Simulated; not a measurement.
# CdAs: a trial structure relaxed, part 3 of 4

Where does CdAs go from the start given, GeS type (Pnma, No. 62)?

DFT PBE, scalar-relativistic, plane waves, PAW.

### 4 The relaxation

input.yaml

```yaml
crystal:
  lattice:
    - [11.4061985517, 0.0, 0.0]
    - [0.0, 3.8375015631, 0.0]
    - [0.0, 0.0, 4.1207396844]
  atoms:
    - { symbol: Cd, position: [0.1264274509, 0.25, 0.2459449181] }
    - { symbol: Cd, position: [0.8735725491, 0.75, 0.7540550819] }
    - { symbol: Cd, position: [0.3735725491, 0.75, 0.7459449181] }
    - { symbol: Cd, position: [0.6264274509, 0.25, 0.2540550819] }
    - { symbol: As, position: [0.8761738936, 0.25, 0.2535275078] }
    - { symbol: As, position: [0.1238261064, 0.75, 0.7464724922] }
    - { symbol: As, position: [0.6238261064, 0.75, 0.7535275078] }
    - { symbol: As, position: [0.3761738936, 0.25, 0.2464724922] }
basis:
  ecutwfc: 420
kpoints:
  mp_grid: { grid: [4, 10, 10] }
hamiltonian:
  xc: pbe
scf:
  occupations: { method: gaussian, width: 0.1 }
output:
  forces: true
  stress: true
  eigenvalues: true
relax:
  adjacent_minimum: "off"
  f_tol: 0.01
  max_steps: 80
  cell: { stress_tol: 0.05 }
```

Started as:

```sh
$ dft run input.yaml --threads 1 --pin off --max-ram 2560MiB --backend cpu --events-out ev --progress --plain --runs-dir out
```

Output:

```text
Warning: RAYON_NUM_THREADS=1 ignored (pool sized by the plan → 1); use --threads N
Engine: dft, aarch64-unknown-linux-gnu
Pseudopotentials: kind: paw
Pseudopotential: Cd, paw, valence charge 20, recommended cutoff 420 eV (normal), Cd.paw
Pseudopotential: As, paw, valence charge 15, recommended cutoff 420 eV (normal), As.paw
Functional definition: PBE
  parameter kappa = 0.804
  parameter beta = 0.06672455060314922
  exchange = pbe_x(kappa = kappa, mu = beta*pi^2/3)
  correlation = pbe_c(beta = beta)
Crystal: 8 atoms, lattice volume = 180.370 Å³
Basis set: ecut = 420 eV, 3519 PW (Γ), exchange–correlation on 160×54×60 points (8 copies of the dense FFT grid, shifted against one another)
Bands: 84, of which v1, the nominal top of the filled ones, is band 70 counted from 1 (69 counted from 0)
Symmetry: 8 space group operations
Space group: Pnma (ITA 62), of the structure as read, at distance tolerance 5.7e-5 Å
k-points: 108 of 400
Non-local potential: Cd, projectors of the file, l = 0: 3, l = 1: 2, l = 2: 2, l = 3: 1
Non-local potential: As, projectors of the file, l = 0: 2, l = 1: 2, l = 2: 3, l = 3: 1
PAW form: soft (Blöchl's): semilocal exchange-correlation on the pseudo side does not see the compensation charge
PAW one-centre angular grid: Cd, 590 points (default); XC on 64 Gauss nodes
PAW one-centre angular grid: As, 590 points (default); XC on 64 Gauss nodes
Initial density: superposition of atomic densities (neutral atoms: chi_scale 0, normalization atom), corrected by the library's trained network
Initial wavefunctions: pseudopotential atomic-orbital guess
Functional: x = pbe(κ = 0.804, μ = 0.2195149727645171), c = pbe(β = 0.06672455060314922)
SCF iter   1: F=—  HF=-52441.403446 eV  |F-HF|=—  |Δ(HF+E_count)|=         —  Δρ=1.51e-3  dr2=6.00e-3  ethr=1.77e-3  ⟨swp⟩=5.2  Hψ=29328  notcnv=0  defer=161
preconditioner: auto → Kerker (q_TF=auto, 2.615 Å⁻¹)  [metal: Δε(μ)=0.003 eV  Ē_g=11.360 eV  σ=0.100 eV  W_gap=0.01  n_scr=56 (ndim 8)  ℏωp=22.8 eV  f_vac=0.009  D(μ)=5.67/eV (n_scr^D=48)]
SCF iter   2: F=—  HF=-52441.403636 eV  |F-HF|=—  |Δ(HF+E_count)|=   1.90e-4  Δρ=9.14e-4  dr2=2.31e-3  ethr=4.28e-6  ⟨swp⟩=2.0  Hψ=13404  notcnv=0  defer=228
SCF iter   3: F=—  HF=-52441.403134 eV  |F-HF|=—  |Δ(HF+E_count)|=   5.03e-4  Δρ=2.40e-4  dr2=1.47e-4  ethr=1.65e-6  ⟨swp⟩=2.0  Hψ=11741  notcnv=0  defer=228
SCF iter   4: F=—  HF=-52441.403060 eV  |F-HF|=—  |Δ(HF+E_count)|=   7.32e-5  Δρ=1.14e-4  dr2=1.86e-5  ethr=1.05e-7  ⟨swp⟩=2.0  Hψ=14103  notcnv=0  defer=228
SCF iter   5: F=—  HF=-52441.403129 eV  |F-HF|=—  |Δ(HF+E_count)|=   6.84e-5  Δρ=4.31e-5  dr2=4.98e-6  ethr=1.33e-8  ⟨swp⟩=2.0  Hψ=14080  notcnv=0  defer=228
SCF iter   6: F=—  HF=-52441.403130 eV  |F-HF|=—  |Δ(HF+E_count)|=   1.04e-6  Δρ=1.57e-5  dr2=3.52e-7  ethr=3.56e-9  ⟨swp⟩=2.0  Hψ=14097  notcnv=0  defer=228
SCF iter   7: F=-52441.403130 eV  HF=-52441.403130 eV  |F-HF|=9.53e-10  |Δ(HF+E_count)|=   2.10e-7  Δρ=4.15e-6  dr2=4.21e-8  ethr=7.14e-11  ⟨swp⟩=8.7  Hψ=37258  notcnv=0
SCF 1 converged in 7 iterations: F = -52441.403130 eV  dr2 = 4.21e-8
relax step   1: F+E_penalty+E_count = -52441.40313000 eV  Δ(F+E_penalty+E_count) = +0.000e0 eV  max|allowed force component| = 1.319e-2 eV/Å  Δτ_max = 0.0000 Å  P = +0.311 GPa  Ω = 180.370 Å³  (7 SCF iters, dr2 threshold 1.00e-7 eV, accepted)
Crystal: 8 atoms, lattice volume = 182.082 Å³
Basis set: ecut = 420 eV, 3551 PW (Γ), exchange–correlation on 160×54×60 points (8 copies of the dense FFT grid, shifted against one another)
Initial density: handed on by an earlier stage of this run
Initial wavefunctions: those handed on with the density
iter 1 solved again at ethr=1.15e-6 eV; its pass at ethr=3.10e-3 eV (dr2=1.61e-3 eV) is discarded
SCF iter   1: F=—  HF=-52441.408775 eV  |F-HF|=—  |Δ(HF+E_count)|=         —  Δρ=9.19e-4  dr2=1.61e-3  ethr=1.15e-6  ⟨swp⟩=2.3  Hψ=40632  notcnv=0
preconditioner: auto → Kerker (q_TF=auto, 2.611 Å⁻¹)  [metal: Δε(μ)=0.005 eV  Ē_g=11.309 eV  σ=0.100 eV  W_gap=0.03  n_scr=56 (ndim 8)  ℏωp=22.7 eV  f_vac=0.008  D(μ)=5.95/eV (n_scr^D=48)]
SCF iter   2: F=—  HF=-52441.408532 eV  |F-HF|=—  |Δ(HF+E_count)|=   2.43e-4  Δρ=5.21e-4  dr2=5.74e-4  ethr=1.15e-6  ⟨swp⟩=1.0  Hψ=9072  notcnv=0
SCF iter   3: F=—  HF=-52441.408473 eV  |F-HF|=—  |Δ(HF+E_count)|=   5.89e-5  Δρ=8.78e-5  dr2=1.98e-5  ethr=4.10e-7  ⟨swp⟩=2.1  Hψ=12554  notcnv=0
SCF iter   4: F=—  HF=-52441.408474 eV  |F-HF|=—  |Δ(HF+E_count)|=   1.58e-6  Δρ=3.80e-5  dr2=4.16e-6  ethr=1.42e-8  ⟨swp⟩=2.0  Hψ=14903  notcnv=0
SCF iter   5: F=—  HF=-52441.408474 eV  |F-HF|=—  |Δ(HF+E_count)|=   8.71e-7  Δρ=1.61e-5  dr2=1.16e-6  ethr=2.97e-9  ⟨swp⟩=2.0  Hψ=14894  notcnv=0
SCF iter   6: F=-52441.408473 eV  HF=-52441.408474 eV  |F-HF|=1.10e-7  |Δ(HF+E_count)|=  4.87e-10  Δρ=8.22e-6  dr2=2.34e-7  ethr=5.71e-10  ⟨swp⟩=5.3  Hψ=30172  notcnv=0
SCF 2 converged in 6 iterations: F = -52441.408473 eV  dr2 = 2.34e-7
relax step   2: F+E_penalty+E_count = -52441.40847344 eV  Δ(F+E_penalty+E_count) = -5.343e-3 eV  max|allowed force component| = 8.420e-3 eV/Å  Δτ_max = 0.0115 Å  P = -0.263 GPa  Ω = 182.082 Å³  energy of the carried Pulay correction = -4.790e-4 eV  (6 SCF iters, dr2 threshold 8.00e-7 eV, accepted)
Crystal: 8 atoms, lattice volume = 181.491 Å³
Basis set: ecut = 420 eV, 3545 PW (Γ), exchange–correlation on 160×54×60 points (8 copies of the dense FFT grid, shifted against one another)
iter 1 solved again at ethr=4.40e-7 eV; its pass at ethr=3.10e-3 eV (dr2=6.16e-4 eV) is discarded
SCF iter   1: F=—  HF=-52441.411005 eV  |F-HF|=—  |Δ(HF+E_count)|=         —  Δρ=6.01e-4  dr2=5.99e-4  ethr=4.40e-7  ⟨swp⟩=2.6  Hψ=40864  notcnv=0
preconditioner: auto → Kerker (q_TF=auto, 2.613 Å⁻¹)  [metal: Δε(μ)=0.010 eV  Ē_g=11.323 eV  σ=0.100 eV  W_gap=0.05  n_scr=56 (ndim 8)  ℏωp=22.7 eV  f_vac=0.007  D(μ)=6.02/eV (n_scr^D=48)]
SCF iter   2: F=—  HF=-52441.410935 eV  |F-HF|=—  |Δ(HF+E_count)|=   6.92e-5  Δρ=3.46e-4  dr2=2.14e-4  ethr=4.28e-7  ⟨swp⟩=1.0  Hψ=9072  notcnv=0
SCF iter   3: F=—  HF=-52441.410940 eV  |F-HF|=—  |Δ(HF+E_count)|=   4.58e-6  Δρ=5.44e-5  dr2=7.12e-6  ethr=1.53e-7  ⟨swp⟩=2.0  Hψ=12389  notcnv=0
SCF iter   4: F=—  HF=-52441.410941 eV  |F-HF|=—  |Δ(HF+E_count)|=   5.50e-7  Δρ=2.52e-5  dr2=1.61e-6  ethr=5.09e-9  ⟨swp⟩=2.2  Hψ=13227  notcnv=0
SCF iter   5: F=—  HF=-52441.410940 eV  |F-HF|=—  |Δ(HF+E_count)|=   1.68e-7  Δρ=8.61e-6  dr2=3.74e-7  ethr=1.15e-9  ⟨swp⟩=2.0  Hψ=15130  notcnv=0
SCF iter   6: F=-52441.410940 eV  HF=-52441.410940 eV  |F-HF|=6.98e-8  |Δ(HF+E_count)|=   6.96e-9  Δρ=4.04e-6  dr2=5.88e-8  ethr=2.50e-10  ⟨swp⟩=4.4  Hψ=27368  notcnv=0
SCF 3 converged in 6 iterations: F = -52441.410940 eV  dr2 = 5.88e-8
relax step   3: F+E_penalty+E_count = -52441.41094033 eV  Δ(F+E_penalty+E_count) = -2.467e-3 eV  max|allowed force component| = 3.494e-3 eV/Å  Δτ_max = 0.0070 Å  P = -0.058 GPa  Ω = 181.491 Å³  energy of the carried Pulay correction = -3.142e-4 eV  (6 SCF iters, dr2 threshold 3.50e-7 eV, accepted)
[... 12 lines left out ...]
relax step   4: F+E_penalty+E_count = -52441.41515343 eV  Δ(F+E_penalty+E_count) = -4.213e-3 eV  max|allowed force component| = 1.563e-3 eV/Å  Δτ_max = 0.0028 Å  P = -0.015 GPa  Ω = 181.447 Å³  energy of the carried Pulay correction = -3.019e-4 eV  (7 SCF iters, dr2 threshold 1.55e-7 eV, accepted)
[... 11 lines left out ...]
relax step   5: F+E_penalty+E_count = -52441.41551499 eV  Δ(F+E_penalty+E_count) = -3.616e-4 eV  max|allowed force component| = 9.663e-3 eV/Å  Δτ_max = 0.0055 Å  P = +0.002 GPa  Ω = 181.398 Å³  energy of the carried Pulay correction = -2.881e-4 eV  (5 SCF iters, dr2 threshold 7.34e-8 eV, accepted)
[... 15 lines left out ...]
relax step   6: F+E_penalty+E_count = -52441.41548039 eV  Δ(F+E_penalty+E_count) = +3.460e-5 eV  max|allowed force component| = 1.362e-2 eV/Å  Δτ_max = 0.0113 Å  P = +0.012 GPa  Ω = 181.369 Å³  energy of the carried Pulay correction = -2.800e-4 eV  (10 SCF iters, rejected (line search))
[... 14 lines left out ...]
relax step   7: F+E_penalty+E_count = -52441.41561545 eV  Δ(F+E_penalty+E_count) = -1.005e-4 eV  max|allowed force component| = 5.455e-4 eV/Å  Δτ_max = 0.0044 Å  P = -0.000 GPa  Ω = 181.406 Å³  energy of the carried Pulay correction = -2.904e-4 eV  (9 SCF iters, accepted)
Basis set: ecut = 420 eV, 3549 PW (Γ), exchange–correlation on 160×54×54 points (8 copies of the dense FFT grid, shifted against one another)
Initial wavefunctions: pseudopotential atomic-orbital guess (no wavefunctions were taken with the density)
iter 1 solved again at ethr=1.67e-8 eV; its pass at ethr=3.10e-3 eV (dr2=2.34e-5 eV) is discarded
SCF iter   1: F=—  HF=-52441.415799 eV  |F-HF|=—  |Δ(HF+E_count)|=         —  Δρ=7.76e-5  dr2=1.64e-6  ethr=1.67e-8  ⟨swp⟩=3.0  Hψ=52254  notcnv=0
preconditioner: auto → Kerker (q_TF=auto, 2.613 Å⁻¹)  [metal: Δε(μ)=0.003 eV  Ē_g=11.333 eV  σ=0.100 eV  W_gap=0.02  n_scr=56 (ndim 8)  ℏωp=22.7 eV  f_vac=0.008  D(μ)=6.11/eV (n_scr^D=48)]
SCF iter   2: F=—  HF=-52441.415843 eV  |F-HF|=—  |Δ(HF+E_count)|=   4.39e-5  Δρ=4.11e-5  dr2=4.54e-7  ethr=1.17e-9  ⟨swp⟩=2.1  Hψ=15594  notcnv=0
SCF iter   3: F=—  HF=-52441.415846 eV  |F-HF|=—  |Δ(HF+E_count)|=   3.25e-6  Δρ=1.29e-6  dr2=7.36e-10  ethr=3.25e-10  ⟨swp⟩=2.0  Hψ=16581  notcnv=0
SCF iter   4: F=—  HF=-52441.415846 eV  |F-HF|=—  |Δ(HF+E_count)|=   1.16e-9  Δρ=5.05e-7  dr2=1.38e-10  ethr=1.00e-12  ⟨swp⟩=5.2  Hψ=34925  notcnv=0
SCF iter   5: F=-52441.415846 eV  HF=-52441.415846 eV  |F-HF|=6.55e-11  |Δ(HF+E_count)|=  4.80e-10  Δρ=1.64e-7  dr2=2.37e-11  ethr=1.00e-12  ⟨swp⟩=4.0  Hψ=28253  notcnv=0
SCF 8 converged in 5 iterations: F = -52441.415846 eV  dr2 = 2.37e-11
relax step   8: F+E_penalty+E_count = -52441.41584629 eV  Δ(F+E_penalty+E_count) = -2.308e-4 eV  max|allowed force component| = 5.444e-4 eV/Å  Δτ_max = 0.0000 Å  P = -0.003 GPa  Ω = 181.406 Å³  stress off target by 7.90e-3 GPa  SCF on the basis re-selected at this cell (its energy is not comparable with the rows above)  (5 SCF iters)
basis re-selected at this cell: Δ(F+E_penalty+E_count) = -2.308e-4 eV, ΔP = -0.002 GPa vs the last step (what re-selecting the basis moved, of the pressure what is left beyond the Pulay correction that the steps carried, after the strain that the cell walked since its last selection, with what the two solves' SCF thresholds leave and, on support functions, any second-order correction that the steps lacked; it is no measure of the basis error at this ecutwfc). The dense FFT grid was sized anew with the basis: this SCF ran on 80×27×27 points, the steps before it on 80×27×30, so part of this shift can come from that change (see relax.cell in the input reference). This SCF's stress stands 7.90e-3 GPa from its target on what of the cell is left free (relax.cell.stress_tol is 5.00e-2 GPa) and its largest allowed force component is 5.44e-4 eV/Å (relax.f_tol is 1.00e-2 eV/Å): within both
SCF converged after 5 iterations
Free energy (F): -52441.415846 eV
Harris-Foulkes:  -52441.415846 eV  (|F-HF|=6.55e-11)
Internal energy: -52441.385320 eV  (E = F + TS)
E sigma→0 (E₀):  -52441.400583 eV
Entropy (-TS):   -0.030526 eV (-3.816 meV/atom)
Fermi energy:    11.136106 eV
--- Per-component energies (eV) ---
  E_band       = -2661.771620
  E_kinetic    = 2426.362763
  E_local      = -19329.693850  (includes V_loc(G=0)·N_el)
  E_nonlocal   = -2552.572622
  E_hartree    = 9610.339476
  E_xc         = -1022.802474
  E_vxc        = -1202.214256  (∫ρ·V_xc dr)
  E_paw        = -23668.649120  (= ΣΔE_a)
  E_vpaw       = -1224.332297  (= ΣTr[D̂ρ^β])
  E_aug_tail   = 0.000077  (compensation charges beyond the density's cutoff)
  E_ewald      = -17904.369571
  E_smearing   = -0.030526  (= −TS)
  E_closure    = -0.000000  (closes the sum)
  Σ components = -52441.415846   (vs F -52441.415846, Δ=0.00e0)
--- Forces (eV/Å), atoms counted from 1 ---
  atom   1  Cd     0.00022706     0.00000000     0.00033211
  atom   2  Cd    -0.00022706    -0.00000000    -0.00033211
  atom   3  Cd    -0.00022706     0.00000000     0.00033211
  atom   4  Cd     0.00022706    -0.00000000    -0.00033211
  atom   5  As     0.00054436    -0.00000000    -0.00026650
  atom   6  As    -0.00054436     0.00000000     0.00026650
  atom   7  As    -0.00054436    -0.00000000    -0.00026650
  atom   8  As     0.00054436     0.00000000     0.00026650
  max |Σ_I F_I| component: 2.17e-19 eV/Å
--- Stress (GPa, compression-positive) ---
       -0.001259       0.000000       0.000000
        0.000000      -0.007899       0.000000
        0.000000       0.000000       0.001530
  P = ⅓ Tr σ = -0.0025 GPa (-0.025 kbar)
--- Band table (eV; the first three rows and the last of 108) ---
  k-point 0: bands = ["-91.2866", "-91.2866", "-91.2866", "-91.2866", "-52.3440", "-52.3438", "-52.3438", "-52.3438", "-52.3437", "-52.3437", "-52.3437", "-52.3435", "-52.3384", "-52.3379", "-52.3379", "-52.3375", "-24.1841", "-24.1837", "-24.1837", "-24.1834", "-24.1796", "-24.1792", "-24.1792", "-24.1792", "-24.1782", "-24.1779", "-24.1779", "-24.1777", "-24.1744", "-24.1739", "-24.1735", "-24.1735", "-24.1731", "-24.1731", "-24.1727", "-24.1723", "-0.7223", "-0.0663", "-0.0655", "0.2522", "2.6373", "2.6982", "2.6984", "2.7182", "2.7188", "2.7276", "2.7366", "2.7593", "2.7695", "2.7698", "2.7702", "2.7714", "2.8121", "2.8613", "2.8614", "2.8620", "2.8621", "2.9837", "2.9838", "4.0822", "6.9316", "8.8116", "8.8145", "9.4622", "9.4876", "10.3774", "10.3778", "10.4005", "10.4011", "10.5436", "11.3819", "11.4013", "11.4372", "12.4318", "13.6793", "13.6799", "16.1424", "17.0538", "17.0549", "18.0473", "18.0519", "19.5118", "19.5291", "19.5599"]
  k-point 1: bands = ["-91.2866", "-91.2866", "-91.2866", "-91.2866", "-52.3441", "-52.3439", "-52.3439", "-52.3438", "-52.3437", "-52.3437", "-52.3437", "-52.3435", "-52.3384", "-52.3379", "-52.3379", "-52.3375", "-24.1841", "-24.1837", "-24.1837", "-24.1834", "-24.1796", "-24.1792", "-24.1791", "-24.1791", "-24.1781", "-24.1778", "-24.1778", "-24.1776", "-24.1743", "-24.1739", "-24.1735", "-24.1735", "-24.1731", "-24.1731", "-24.1728", "-24.1723", "-0.6517", "-0.0034", "-0.0026", "0.2908", "2.6476", "2.6946", "2.6951", "2.7047", "2.7049", "2.7087", "2.7300", "2.7338", "2.7340", "2.7669", "2.7698", "2.7761", "2.7864", "2.8728", "2.8729", "2.8769", "2.8770", "2.9635", "2.9793", "4.0371", "7.0375", "8.3620", "8.3642", "8.7263", "9.5951", "10.4988", "10.4993", "10.5351", "10.6386", "10.6398", "11.3143", "11.3319", "11.4825", "13.2989", "13.9275", "13.9282", "16.4136", "17.1321", "17.1330", "17.7497", "17.7530", "18.8188", "19.2484", "19.5366"]
  k-point 2: bands = ["-91.2866", "-91.2866", "-91.2866", "-91.2866", "-52.3442", "-52.3440", "-52.3440", "-52.3439", "-52.3438", "-52.3437", "-52.3437", "-52.3435", "-52.3383", "-52.3379", "-52.3379", "-52.3376", "-24.1840", "-24.1837", "-24.1837", "-24.1834", "-24.1794", "-24.1790", "-24.1790", "-24.1790", "-24.1778", "-24.1776", "-24.1776", "-24.1774", "-24.1743", "-24.1738", "-24.1736", "-24.1736", "-24.1731", "-24.1731", "-24.1730", "-24.1724", "-0.4483", "0.1750", "0.1758", "0.3933", "2.6483", "2.6488", "2.6603", "2.6616", "2.6617", "2.6726", "2.7021", "2.7098", "2.7099", "2.7211", "2.7558", "2.7931", "2.8073", "2.8887", "2.8887", "2.8975", "2.8977", "2.9121", "2.9661", "3.8870", "7.3427", "7.5150", "7.5164", "7.7917", "9.3983", "9.9747", "10.8419", "10.8424", "11.0103", "11.0355", "11.0360", "11.7485", "12.3020", "14.4260", "14.4662", "14.4667", "16.4486", "16.4496", "17.1663", "18.1185", "18.2237", "18.2497", "18.2513", "18.4813"]
  k-point 107: bands = ["-91.2865", "-91.2865", "-91.2865", "-91.2865", "-52.3444", "-52.3444", "-52.3444", "-52.3444", "-52.3440", "-52.3440", "-52.3440", "-52.3440", "-52.3379", "-52.3379", "-52.3379", "-52.3379", "-24.1843", "-24.1843", "-24.1843", "-24.1843", "-24.1786", "-24.1786", "-24.1786", "-24.1786", "-24.1760", "-24.1760", "-24.1760", "-24.1760", "-24.1744", "-24.1744", "-24.1744", "-24.1744", "-24.1728", "-24.1728", "-24.1728", "-24.1728", "0.3577", "0.3577", "0.3577", "0.3577", "2.6796", "2.6796", "2.6796", "2.6796", "2.7496", "2.7496", "2.7496", "2.7496", "2.9134", "2.9134", "2.9134", "2.9134", "2.9803", "2.9803", "2.9803", "2.9803", "3.9978", "3.9978", "3.9978", "3.9978", "7.2424", "7.2424", "7.2424", "7.2424", "8.4559", "8.4559", "8.4559", "8.4559", "8.9583", "8.9583", "8.9583", "8.9583", "12.4741", "12.4741", "12.4741", "12.4741", "16.8835", "16.8835", "16.8835", "16.8835", "19.6710", "19.6710", "19.6710", "19.6710"]
--- Relaxed structure (7 steps of the walk, 6 accepted, 1 SCFs on fresh bases) ---
  F+E_penalty+E_count = -52441.41584629 eV   max|allowed force component| = 5.444e-4 eV/Å   (the final SCF, on the basis selected at the relaxed cell)
  cell:  # Å, volume = 181.4060 Å³
    - [11.36666936088185, 1.8895695158076934e-31, 2.2143041500650983e-17]
    - [6.357266964553142e-32, 3.9989528878496117, -1.1380292189337646e-32]
    - [7.99965995957954e-18, -1.2220248219726647e-32, 3.9909114101138217]
  atoms:
    - { symbol: Cd, position: [0.12496168462178678, 0.25, 0.24921134927087202] }
    - { symbol: Cd, position: [0.8750383153782132, 0.75, 0.750788650729128] }
    - { symbol: Cd, position: [0.3750383153782132, 0.75, 0.749211349270872] }
    - { symbol: Cd, position: [0.6249616846217867, 0.25, 0.2507886507291279] }
    - { symbol: As, position: [0.8749657748170551, 0.25, 0.2507897026644679] }
    - { symbol: As, position: [0.1250342251829449, 0.75, 0.749210297335532] }
    - { symbol: As, position: [0.6250342251829449, 0.75, 0.7507897026644678] }
    - { symbol: As, position: [0.374965774817055, 0.25, 0.24921029733553207] }
```

Run time: 19 min. Hardware: 1 thread of Arm Neoverse V1, shared host; peak memory 1.2 GiB.

Relaxation path:

```csv
step,E - E(step 1) (eV/cell),largest force component (eV/Å),pressure (GPa),volume (Å³)
1,0.0000,0.0132,0.31,180.37
2,-0.0053,0.0084,-0.26,182.08
3,-0.0078,0.0035,-0.06,181.49
4,-0.0120,0.0016,-0.01,181.45
5,-0.0124,0.0097,0.00,181.40
6,-0.0124,0.0136,0.01,181.37
7,-0.0125,0.0005,0.00,181.41
8,-0.0127,0.0005,0.00,181.41
```

Step 1 is the start. Step 8 repeats the geometry before it on a plane-wave basis chosen anew for that cell, so its energy need not be comparable with the rows above. Step 6 was tried and not accepted.

|  | before | after | change |
| --- | --- | --- | --- |
| a (Å) | 11.406 | 11.367 | -0.3 % |
| b (Å) | 3.838 | 3.999 | +4.2 % |
| c (Å) | 4.121 | 3.991 | -3.2 % |
| volume (Å³/atom) | 22.55 | 22.68 | +0.6 % |
| shortest distance (Å) | 2.814 | 2.825 | +0.4 % |
| space group (0.01 Å) | Pnma | I4/mmm | changed |

The run keeps the 8 symmetry operations of the start, so it could not have lowered the symmetry.

(Part 3 of 4 ends here.)
